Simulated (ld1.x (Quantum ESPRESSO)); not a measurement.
# A PAW potential for cadmium, from input to tests

Aim: build the potential from the settings below, then test how well it stands in for the atom: other configurations, scattering, ghost states and the plane-wave cutoff that it needs.

Method: ld1.x (Quantum ESPRESSO) 7.5, PBE, scalar-relativistic.

## (1) The design

The settings as typed:

```
element                 : cadmium (Cd, Z = 48)
type                    : PAW
frozen core             : [Ar] 3d10
valence charge          : 20
reference configuration : 4s2 4p6 4d10 5s2 5p0
partial waves           : 4s (bound): rcut 1.30, rcutus 1.75 bohr; 5s (bound): rcut 1.30, rcutus 1.75 bohr; 4p (bound): rcut 1.30, rcutus 1.40 bohr; 5p (bound, empty): rcut 1.30, rcutus 1.40 bohr; 4d (bound): rcut 1.35, rcutus 1.55 bohr; 4d channel at 0.45 Ry: rcut 1.35, rcutus 1.55 bohr
local potential         : all-electron potential smoothed inside 1.15 bohr (lloc = -1)
core correction         : a·sin(br)/r model core inside 1.35 bohr
augmentation charge     : BESSEL, radius 1.35 bohr
```

The nodes and maxima of the atom's own shells, from an earlier all-electron run, set the scale for the radii.

All-electron outer shells of the reference configuration (PBE, scalar-relativistic, ld1.x):

```
shell  level (eV)  outermost node (bohr)  outermost maximum (bohr)
   3p     -601.27                   0.14                      0.32
   3d     -393.64                      –                      0.27
   4s     -105.92                   0.43                      0.79
   4p      -66.97                   0.43                      0.84
   4d      -11.73                   0.42                      0.98
   5s       -5.66                   1.07                      2.35
   5p       -1.18                   1.20                      3.33
```

## (2) Generation

Contents of Cd.in:

```
 &input
   title='Cd', zed=48., rel=1, dft='PBE', iswitch=3,
   config='[Kr] 4d10 5s2 5p0',
   nld=3, rlderiv=1.90, eminld=-10.0, emaxld=5.0, deld=0.04
 /
 &inputp
   pseudotype=3, lpaw=.true., tm=.true., lloc=-1, rcloc=1.15,
   nlcc=.true., rcore=1.35,
   which_augfun='BESSEL', rmatch_augfun=1.35,
   file_pseudopw='Cd.UPF', file_wfcaegen='ae.wfc', file_wfcncgen='nc.wfc', file_beta='beta', file_chi='chi', file_wfcusgen='us.wfc'
 /
6
4S  1  0   2.00   0.00  1.30  1.75  0.0
5S  2  0   2.00   0.00  1.30  1.75  0.0
4P  2  1   6.00   0.00  1.30  1.40  0.0
5P  3  1   0.00   0.00  1.30  1.40  0.0
4D  3  2  10.00   0.00  1.35  1.55  0.0
4D  3  2   0.00   0.45  1.35  1.55  0.0
 &test
   configts(1)='4s2 4p6 4d10 5s2 5p0'
 /
```

Started as:

```console
ld1.x < Cd.in > Cd.out
```

The output, Cd.out (without the banner and most projector matrices):

```text
     Program LD1 v.7.5
     --------------------------- All-electron run ----------------------------

     Cd
     scalar relativistic calculation

     atomic number is 48.00
     dft =PBE   lsd =0 sic =0 latt =0  beta=0.20 tr2=1.0E-14
     Exchange-correlation= PBE
                           (   1   4   3   4   0   0   0)
     mesh =1239 r(mesh) =  99.86297 a.u. xmin = -7.00 dx = 0.01250
     1 Ry =  13.60569312 eV, c = 137.03599908

     n l     nl                  e(Ry)          e(Ha)          e(eV)
     1 0     1S 1( 2.00)     -1949.6083      -974.8042    -26525.7728
     2 0     2S 1( 2.00)      -289.4416      -144.7208     -3938.0529
     2 1     2P 1( 6.00)      -259.7080      -129.8540     -3533.5072
     3 0     3S 1( 2.00)       -53.9458       -26.9729      -733.9697
     3 1     3P 1( 6.00)       -44.1926       -22.0963      -601.2706
     4 0     4S 1( 2.00)        -7.7848        -3.8924      -105.9175
     4 1     4P 1( 6.00)        -4.9220        -2.4610       -66.9671
     3 2     3D 1(10.00)       -28.9318       -14.4659      -393.6377
     4 2     4D 1(10.00)        -0.8624        -0.4312       -11.7329
     5 0     5S 1( 2.00)        -0.4159        -0.2080        -5.6592
     5 1     5P 1( 0.00)        -0.0870        -0.0435        -1.1835

     final scf error:  7.0E-15 reached in  26 iterations

     Etot =  -11189.313619 Ry,   -5594.656809 Ha, -152238.367353 eV

     Ekin =   11643.488319 Ry,    5821.744159 Ha,  158417.728944 eV
     Encl =  -27054.241347 Ry,  -13527.120673 Ha, -368091.705440 eV
     Eh   =    4530.042769 Ry,    2265.021385 Ha,   61634.371750 eV
     Exc  =    -308.603360 Ry,    -154.301680 Ha,   -4198.762607 eV

     normalization and overlap integrals

     s(1S/1S) =  1.000000  <r> =   0.0304  <r2> =    0.0012  r(max) =   0.0196
     s(2S/2S) =  1.000000  <r> =   0.1317  <r2> =    0.0204  r(max) =   0.1112
     s(2P/2P) =  1.000000  <r> =   0.1149  <r2> =    0.0161  r(max) =   0.0888
     s(3S/3S) =  1.000000  <r> =   0.3583  <r2> =    0.1468  r(max) =   0.3259
     s(3P/3P) =  1.000000  <r> =   0.3571  <r2> =    0.1480  r(max) =   0.3178
     s(4S/4S) =  1.000000  <r> =   0.8791  <r2> =    0.8757  r(max) =   0.7916
     s(4P/4P) =  1.000000  <r> =   0.9602  <r2> =    1.0567  r(max) =   0.8427
     s(3D/3D) =  1.000000  <r> =   0.3347  <r2> =    0.1333  r(max) =   0.2668
     s(4D/4D) =  1.000000  <r> =   1.2895  <r2> =    2.0329  r(max) =   0.9790
     s(5S/5S) =  1.000000  <r> =   2.8995  <r2> =    9.7602  r(max) =   2.3486
     s(5P/5P) =  1.000000  <r> =   4.5624  <r2> =   25.1869  r(max) =   3.3328

     ------------------------ End of All-electron run ------------------------

     --------------------- Generating PAW atomic setup --------------------

      Generating local potential from pseudized AE potential:
      Matching radius rcloc =   1.1500

      Local pseudo, rcloc= 1.137 Estimated cut-off energy=    19.54 Ry

      Computing core charge for nlcc:

       r > 1.35 : true rho core
       r < 1.35 : rho core = a sin(br)/r    a=   0.01  b=   2.17

      Integrated core pseudo-charge :   0.01
      Wfc-us  4S rcutus= 1.740  Estimated cut-off energy=    19.13 Ry
      Wfc-us  5S rcutus= 1.740  Estimated cut-off energy=    38.97 Ry
      Wfc-us  4P rcutus= 1.389  Estimated cut-off energy=    43.51 Ry
      Wfc-us  5P rcutus= 1.389  Estimated cut-off energy=    77.13 Ry
      Wfc-us  4D rcutus= 1.535  Estimated cut-off energy=    49.32 Ry
      Wfc-us  4D rcutus= 1.535  Estimated cut-off energy=    58.07 Ry

     Required augmentation: BESSEL   radius:    1.350000
     Suggested rho cutoff for augmentation:  54.08 Ry

     Estimated PAW energy = -606.110079 Ryd

     The PAW screened D coefficients
     7.23339    10.41371     0.00000     0.00000     0.00000     0.00000
    10.41371     8.70867     0.00000     0.00000     0.00000     0.00000
     0.00000     0.00000     3.87561     1.28281     0.00000     0.00000
     0.00000     0.00000     1.28281     0.30503     0.00000     0.00000
     0.00000     0.00000     0.00000     0.00000    -0.03602     0.04301
     0.00000     0.00000     0.00000     0.00000     0.04301     0.07818

     The PAW descreened D coefficients (US)
     9.90372     2.59044     0.00000     0.00000     0.00000     0.00000
     2.59044     1.10153     0.00000     0.00000     0.00000     0.00000
     0.00000     0.00000     3.19603     0.20312     0.00000     0.00000
     0.00000     0.00000     0.20312    -0.10301     0.00000     0.00000
     0.00000     0.00000     0.00000     0.00000     3.37717     2.37870
     0.00000     0.00000     0.00000     0.00000     2.37870     1.67177

     ------------------- End of pseudopotential generation -------------------

     [... the all-electron block is printed once more ...]


     Computing logarithmic derivative in   1.91089
     Computing logarithmic derivative in   1.91089
     Computing the partial wave expansion
     R is outside the sphere for l=    0 j= 0.00
     R is outside the sphere for l=    0 j= 0.00
     R is outside the sphere for l=    1 j= 0.00
     R is outside the sphere for l=    1 j= 0.00
     R is outside the sphere for l=    2 j= 0.00
     R is outside the sphere for l=    2 j= 0.00

     ---------------------- Testing the pseudopotential ----------------------

     Cd
     scalar relativistic calculation

     atomic number is 48.00   valence charge is 20.00
     dft = SLA  PW   PBX  PBC   lsd =0 sic =0 latt =0  beta=0.20 tr2=1.0E-14
     mesh =1239 r(mesh) =  99.86297 xmin = -7.00 dx = 0.01250

     n l     nl             e AE (Ry)        e PS (Ry)    De AE-PS (Ry)
     1 0     4S   1( 2.00)       -7.78479       -7.78472       -0.00007
     2 1     4P   1( 6.00)       -4.92199       -4.92193       -0.00006
     3 2     4D   1(10.00)       -0.86235       -0.86230       -0.00005
     2 0     5S   1( 2.00)       -0.41595       -0.41595        0.00000
     3 1     5P   1( 0.00)       -0.08698       -0.08697       -0.00001

     eps = 2.1E-15  iter =  6

     Etot =  -11189.313619 Ry,   -5594.656809 Ha, -152238.367353 eV
     Etotps =  -606.110118 Ry,    -303.055059 Ha,   -8246.548262 eV

     Ekin =     444.537177 Ry,     222.268588 Ha,    6048.236410 eV
     Encl =   -1033.289390 Ry,    -516.644695 Ha,  -14058.618346 eV
     Ehrt =     291.245640 Ry,     145.622820 Ha,    3962.598796 eV
     Ecxc =    -308.603544 Ry,    -154.301772 Ha,   -4198.765122 eV
     (Ecc =      -0.001714 Ry,      -0.000857 Ha,      -0.023326 eV)

     ---------------------- End of pseudopotential test ----------------------
```

It took 2.3 s on 1 thread of Neoverse-V1, shared host. This counts the later configuration tests of the new file too.

Partial waves on a coarse radial grid (AE all-electron, PS pseudo):

```
r (bohr)    4s AE   4s PS    5s AE    5s PS
   0.088   0.4571  0.2036   0.1237   0.2419
   0.175  -0.2236  0.3969  -0.0636   0.4622
   0.262  -0.6941  0.5746  -0.1858   0.6471
   0.350  -0.4631  0.7319  -0.1106   0.7847
   0.438   0.0803  0.8611   0.0462   0.8643
   0.525   0.6029  0.9574   0.1854   0.8833
   0.612   0.9771  1.0204   0.2686   0.8457
   0.700   1.1851  1.0502   0.2909   0.7580
   0.788   1.2502  1.0473   0.2616   0.6315
   0.875   1.2166  1.0157   0.1974   0.4819
   0.962   1.1240  0.9596   0.1125   0.3211
   1.050   1.0005  0.8836   0.0170   0.1596
   1.138   0.8675  0.7944  -0.0798   0.0091
   1.225   0.7392  0.6991  -0.1716  -0.1222
   1.312   0.6210  0.6024  -0.2563  -0.2333
   1.400   0.5148  0.5082  -0.3331  -0.3252
   1.487   0.4240  0.4225  -0.3997  -0.3982
   1.575   0.3459  0.3459  -0.4576  -0.4578
   1.662   0.2814  0.2814  -0.5057  -0.5058
   1.750   0.2273  0.2273  -0.5458  -0.5458
   1.838   0.1829  0.1829  -0.5782  -0.5782
   1.925   0.1470  0.1470  -0.6033  -0.6033
   2.012   0.1180  0.1180  -0.6221  -0.6221
   2.100   0.0941  0.0941  -0.6356  -0.6356
   2.188   0.0750  0.0750  -0.6442  -0.6442
   2.275   0.0598  0.0598  -0.6485  -0.6485
```

(Part 1 of 2 ends here.)
